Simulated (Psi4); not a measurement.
**AlGeH4Cl (SMILES [Cl][AlH][GeH3]): BHLYP/def2-SVP**

What is the vertical singlet–triplet gap of AlGeH4Cl at BHLYP/def2-SVP? 

The calculation is run with Psi4 1.11.

### 1 The system as given

AlGeH4Cl has 7 atoms, charge 0, and is taken as a singlet. As SMILES, `[Cl][AlH][GeH3]`. The shape is that of a PBE0-D4/def2-TZVP optimisation.

Bond lengths: Cl1–Al2 2.102 Å, Al2–Ge3 2.467 Å, Al2–H4 1.580 Å, Ge3–H5 1.540 Å, Ge3–H6 1.540 Å, Ge3–H7 1.540 Å. Angles: Cl1–Al2–Ge3 116.8°, Cl1–Al2–H4 116.5°, Ge3–Al2–H4 126.7°, Al2–Ge3–H5 111.0°, Al2–Ge3–H6 111.0°, Al2–Ge3–H7 112.3°, H5–Ge3–H6 107.2°, H5–Ge3–H7 107.6°, H6–Ge3–H7 107.6°.

### 2 The energy at BHLYP/def2-SVP

alclgeh4.xyz

```xyz
7
AlClGeH4
Cl    -2.499300    -1.527200    -0.126900
Al    -0.425400    -1.314700     0.144500
Ge     0.501100     0.959800    -0.093300
H      0.379500    -2.632000     0.480000
H      0.225700     1.522500    -1.499900
H     -0.144000     1.926400     0.916800
H      2.023700     0.997300     0.133100
```

alclgeh4.py

```python
import psi4

psi4.set_memory('2200 MB')
psi4.set_num_threads(1)
psi4.core.set_output_file('run.log', False)

with open('alclgeh4.xyz') as f:
    atoms = ''.join(f.readlines()[2:])
mol = psi4.geometry('0 1\n' + atoms + 'symmetry c1\nno_reorient\nno_com')

options = {'basis': 'def2-SVP', 'puream': True, 'e_convergence': 1e-09, 'd_convergence': 1e-08, 'scf_type': 'pk', 'dft_radial_points': 99, 'dft_spherical_points': 590}
psi4.set_options(options)

e = psi4.energy('bhhlyp')
print('E =', round(e, 9))
```

Run with:

```console
$ python alclgeh4.py
```

run.log:

```text
[...]
  Running in c1 symmetry.
[...]
  Nuclear repulsion =  276.638620203239896
[...]
  Multiplicity = 1
[...]
  Nalpha       = 33
  Nbeta        = 33
[...]
    Number of basis functions: 88
[...]
   @RKS iter   1: -2780.16718667063969   -2.40180e+00   2.64773e-02 DIIS/ADIIS
[...]
   @RKS iter  11: -2781.59237517793554   -5.45697e-12   2.46477e-09 DIIS
[...]
    Orbital Energies [Eh]
    ---------------------
    Doubly Occupied:
       1A   -401.183086     2A   -102.751768     3A    -57.007067
       4A    -50.662541     5A    -45.031747     6A    -45.031638
       7A    -45.031605     8A     -9.867065     9A     -7.521878
      10A     -7.519163    11A     -7.518435    12A     -6.583564
      13A     -4.682913    14A     -4.682807    15A     -4.682586
      16A     -4.468625    17A     -2.937303    18A     -2.933409
      19A     -2.930735    20A     -1.373944    21A     -1.373921
      22A     -1.372094    23A     -1.370933    24A     -1.370900
      25A     -0.915551    26A     -0.630476    27A     -0.489763
      28A     -0.413721    29A     -0.401060    30A     -0.394272
      31A     -0.388541    32A     -0.388485    33A     -0.321105
[...]
  @RKS Final Energy: -2781.59237517793554
   => Energetics <=
    Nuclear Repulsion Energy =            276.6386202032398955
    One-Electron Energy =               -4421.7210326486147096
    Two-Electron Energy =                1428.6969127304757876
    DFT Exchange-Correlation Energy =     -65.2068754630365106
    Empirical Dispersion Energy =           0.0000000000000000
    VV10 Nonlocal Energy =                  0.0000000000000000
    Total Energy =                      -2781.5923751779355371
[...]
 Multipole Moments:
 ------------------------------------------------------------------------------------
     Multipole            Electronic (a.u.)      Nuclear  (a.u.)        Total (a.u.)
 ------------------------------------------------------------------------------------
 L = 1.  Multiply by 2.5417464519 to convert [e a0] to [Debye]
 Dipole X            :         56.1858095          -55.7435192            0.4422903
 Dipole Y            :         19.8867810          -19.8906903           -0.0039093
 Dipole Z            :          6.1784307           -6.1121302            0.0663005
 Magnitude           :                                                    0.4472491
[...]
```

Standard output:

```text
E = -2781.592375178
```

Wall time 14 s (1 thread of AMD EPYC 7R43 (Zen 3), shared host); peak memory 1 GiB.

### 3 The triplet: energy and gradient at UBHLYP/def2-SVP

input.in

```
memory 2200 MB

molecule {
  0 3
  Cl    -2.499300    -1.527200    -0.126900
  Al    -0.425400    -1.314700     0.144500
  Ge     0.501100     0.959800    -0.093300
  H      0.379500    -2.632000     0.480000
  H      0.225700     1.522500    -1.499900
  H     -0.144000     1.926400     0.916800
  H      2.023700     0.997300     0.133100
  units angstrom
  symmetry c1
  no_reorient
  no_com
}

set {
  basis def2-SVP
  reference uks
  puream true
  e_convergence 1e-09
  d_convergence 1e-08
  scf_type pk
  dft_radial_points 99
  dft_spherical_points 590
  maxiter 100
}

E = gradient('bhhlyp')
```

Run with:

```console
$ psi4 -i input.in -o input.out -n 1
```

input.out (excerpt; [...] marks lines left out):

```text
[...]
  Running in c1 symmetry.
[...]
  Nuclear repulsion =  276.638620203239896
[...]
  Multiplicity = 3
[...]
  Nalpha       = 34
  Nbeta        = 32
[...]
    Number of basis functions: 88
[...]
   @UKS iter   1: -2779.90026334300956   -2.13488e+00   2.66625e-02 DIIS/ADIIS
[...]
   @UKS iter  17: -2781.43292437384071   -1.27329e-11   9.65271e-09 DIIS
[...]
   @S^2 Observed:                2.005905523E+00
[...]
  @UKS Final Energy: -2781.43292437384071
   => Energetics <=
    Nuclear Repulsion Energy =            276.6386202032398955
    One-Electron Energy =               -4419.9429434941102954
    Two-Electron Energy =                1427.0414915000276324
    DFT Exchange-Correlation Energy =     -65.1700925829976256
    Empirical Dispersion Energy =           0.0000000000000000
    VV10 Nonlocal Energy =                  0.0000000000000000
    Total Energy =                      -2781.4329243738407058
[...]
 Multipole Moments:
 ------------------------------------------------------------------------------------
     Multipole            Electronic (a.u.)      Nuclear  (a.u.)        Total (a.u.)
 ------------------------------------------------------------------------------------
 L = 1.  Multiply by 2.5417464519 to convert [e a0] to [Debye]
 Dipole X            :         56.6269340          -55.7435192            0.8834148
 Dipole Y            :         20.8362800          -19.8906903            0.9455898
 Dipole Z            :          6.0862241           -6.1121302           -0.0259061
 Magnitude           :                                                    1.2943079
[...]
  -Total Gradient:
     Atom            X                  Y                   Z
    ------   -----------------  -----------------  -----------------
       1        0.006879389350    -0.005456080484     0.001927218625
       2        0.005217649451     0.024780960747    -0.003391944208
       3       -0.015215777862    -0.029137208800     0.002562551679
       4       -0.007968734350    -0.006278144540    -0.000134941198
       5        0.003688813345     0.003491690557     0.002002447699
       6        0.004299588908     0.002938331549    -0.001836705094
       7        0.003103047984     0.009650874061    -0.001126346616
[...]
```

It took 32 s on 1 thread of AMD EPYC 7R43 (Zen 3), shared host; peak memory 1 GiB.

### 4 Results

At BHLYP/def2-SVP:

```
                                        quantity           value
                           singlet: total energy  -2781.59238 Eh
                          singlet: dipole moment          1.14 D
                            singlet: HOMO energy        -8.74 eV
                            singlet: LUMO energy        -1.10 eV
                          singlet: HOMO–LUMO gap         7.63 eV
                           triplet: total energy  -2781.43292 Eh
                          triplet: dipole moment          3.29 D
     triplet: HOMO energy (highest over α and β)        -4.47 eV
                                   triplet: ⟨S²⟩           2.006
               triplet: largest force on an atom      1.695 eV/Å
vertical energy of the triplet above the singlet        4.339 eV
```

In words: At this shape the triplet lies 4.34 eV (100 kcal/mol) above the singlet.
